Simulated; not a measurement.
# Mg2C: from a guess to a relaxed structure

The task: take a trial cell of Mg2C to zero force and stress.

Program: an electronic-structure code. Level of theory: DFT PBE+D3(BJ), scalar-relativistic, plane waves, PAW. These are calculated values, not measurements.

### Step 1. The starting structure

The structure is hexagonal, space group P6_3mc (No. 186). The conventional cell has a = 2.795 Å, b = 2.795 Å, c = 10.710 Å, α = 90.00°, β = 90.00°, γ = 120.00°. Mg (site symmetry 3m) has 3 C at 1.93 Å in its first shell of neighbours. Around C (site symmetry 3m) lie 6 Mg at 1.93 Å.

As a file:

```cif
data_structure
_symmetry_space_group_name_H-M 'P6_3mc'
_symmetry_Int_Tables_number 186
_cell_length_a 2.7953
_cell_length_b 2.7953
_cell_length_c 10.7097
_cell_angle_alpha 90.000
_cell_angle_beta 90.000
_cell_angle_gamma 120.000
_cell_volume 72.47
loop_
_atom_site_label
_atom_site_type_symbol
_atom_site_symmetry_multiplicity
_atom_site_Wyckoff_symbol
_atom_site_fract_x
_atom_site_fract_y
_atom_site_fract_z
_atom_site_occupancy
Mg1 Mg 2 a 0.00000 0.00000 0.00000 1
Mg2 Mg 2 b 0.33333 0.66667 0.19747 1
C1 C 2 b 0.66667 0.33333 0.09873 1
```

A structure generator made this guess: sheets of the M2X type stacked in turn (P6_3mc, No. 186). The dimensions are guesses.

### Step 2. The guess as it stands, on a coarse mesh

File input.yaml:

```yaml
crystal:
  lattice:
    - [2.79525424, 0.0, 0.0]
    - [-1.39762712, 2.42076118, 0.0]
    - [0.0, 0.0, 10.70966102]
  atoms:
    - { symbol: Mg, position: [0.0, 0.0, 0.0] }
    - { symbol: Mg, position: [0.33333333, 0.66666667, 0.19746942] }
    - { symbol: Mg, position: [0.66666667, 0.33333333, 0.69746942] }
    - { symbol: Mg, position: [0.0, 0.0, 0.5] }
    - { symbol: C, position: [0.66666667, 0.33333333, 0.09873471] }
    - { symbol: C, position: [0.33333333, 0.66666667, 0.59873471] }
basis:
  ecutwfc: 420
kpoints:
  mp_grid: { grid: [6, 6, 2] }
hamiltonian:
  xc: pbe
  dispersion: d3bj
scf:
  occupations: { method: gaussian, width: 0.1 }
  lower_state_search: "off"
output:
  forces: true
  stress: true
  eigenvalues: true
```

Run with:

```bash
> dft run input.yaml --threads 1 --pin off --max-ram 2560MiB --backend cpu --events-out ev --progress --plain --runs-dir out
```

The log of the run, cut to the lines that bear on the results:

```text
[...]
SCF converged after 6 iterations
Free energy (F): -8190.079454 eV
[...]
E sigma→0 (E₀):  -8190.073051 eV
Entropy (-TS):   -0.012807 eV (-2.134 meV/atom)
Fermi energy:    9.188293 eV
[...]
--- Forces (eV/Å), atoms counted from 1 ---
  atom   1  Mg     0.00000000     0.00000000    -4.44651372
  atom   2  Mg     0.00000000    -0.00000000     4.46088111
  atom   3  Mg     0.00000000     0.00000000     4.46088111
  atom   4  Mg     0.00000000    -0.00000000    -4.44651372
  atom   5  C      0.00000000    -0.00000000    -0.01406047
  atom   6  C      0.00000000     0.00000000    -0.01406047
[...]
--- Stress (GPa, compression-positive) ---
       65.960475       0.000000       0.000000
        0.000000      65.960475       0.000000
       -0.000000       0.000000      36.997694
  P = ⅓ Tr σ = 56.3062 GPa (563.062 kbar)
--- Band table (eV; the first three rows and the last of 14) ---
[...]
```

Run time: 4.6 s. Hardware: 1 thread of Intel Xeon at 2.50GHz (Skylake/Cascade Lake), shared host; peak memory 0.31 GiB.

The probe gives pressure 56.3 GPa, largest force 4.46 eV/Å, gap on this mesh none (metal). A guess like this is first relaxed loosely on the coarse mesh.

### Step 3. Spin check on a coarse mesh

Changes to input.yaml since step 2:

```diff
@@ -10,4 +10,4 @@
     - { symbol: Mg, position: [0.0, 0.0, 0.5] }
-    - { symbol: C, position: [0.66666667, 0.33333333, 0.09873471] }
-    - { symbol: C, position: [0.33333333, 0.66666667, 0.59873471] }
+    - { symbol: C, position: [0.66666667, 0.33333333, 0.09873471], spin: 1.0 }
+    - { symbol: C, position: [0.33333333, 0.66666667, 0.59873471], spin: 1.0 }
 basis:
@@ -26 +26,4 @@
   eigenvalues: true
+  populations: true
+magnetization:
+  spin_polarized: true
```

Run with:

```bash
> dft run input.yaml --threads 1 --pin off --max-ram 2560MiB --backend cpu --events-out ev --progress --plain --runs-dir out
```

The log of the run, cut to the lines that bear on the results:

```text
[...]
SCF converged after 24 iterations
Magnetization: -0.0000 μB (24.0000 up, 24.0000 down)
Absolute magnetization: 0.0000 μB (∫|ρ↑−ρ↓|, with the PAW one-centre terms)
Spin contamination: 0.0000 ħ² per cell (⟨S²⟩ above its minimum at these occupations)
[...]
       -0.000000       0.000000      36.998687
  P = ⅓ Tr σ = 56.3065 GPa (563.065 kbar)
--- Band table (eV; the first three rows and the last of 28) ---
[...]
--- Löwdin populations: 6 sites ---
  site symbol       q [e]    m [muB]
     0     Mg      8.7297    -0.0000
     1     Mg      8.7317    -0.0000
     2     Mg      8.7317    -0.0000
     3     Mg      8.7297    -0.0000
     4      C      6.1814    -0.0000
     5      C      6.1814    -0.0000
  spilling = 0.014880 (of n_electrons = 48.000000)
```

It took 26 s on 1 thread of Intel Xeon at 2.50GHz (Skylake/Cascade Lake), shared host; peak memory 0.34 GiB.

Per atom:

```tsv
atom	Löwdin electrons
Mg1	8.73
Mg2	8.73
Mg3	8.73
Mg4	8.73
C5	6.18
C6	6.18
```

The Löwdin counts miss 0.71 of the 48 electrons, which the atomic orbitals do not span, so they are no charges.

The same cell is solved with trial moments on C. The largest site moment that stays is 0.00 μB and the cell's total 0.00 μB. The workflow keeps spin only above 0.25 μB on a site, so the next run goes without spin.

(Continued in part 2 of 3.)
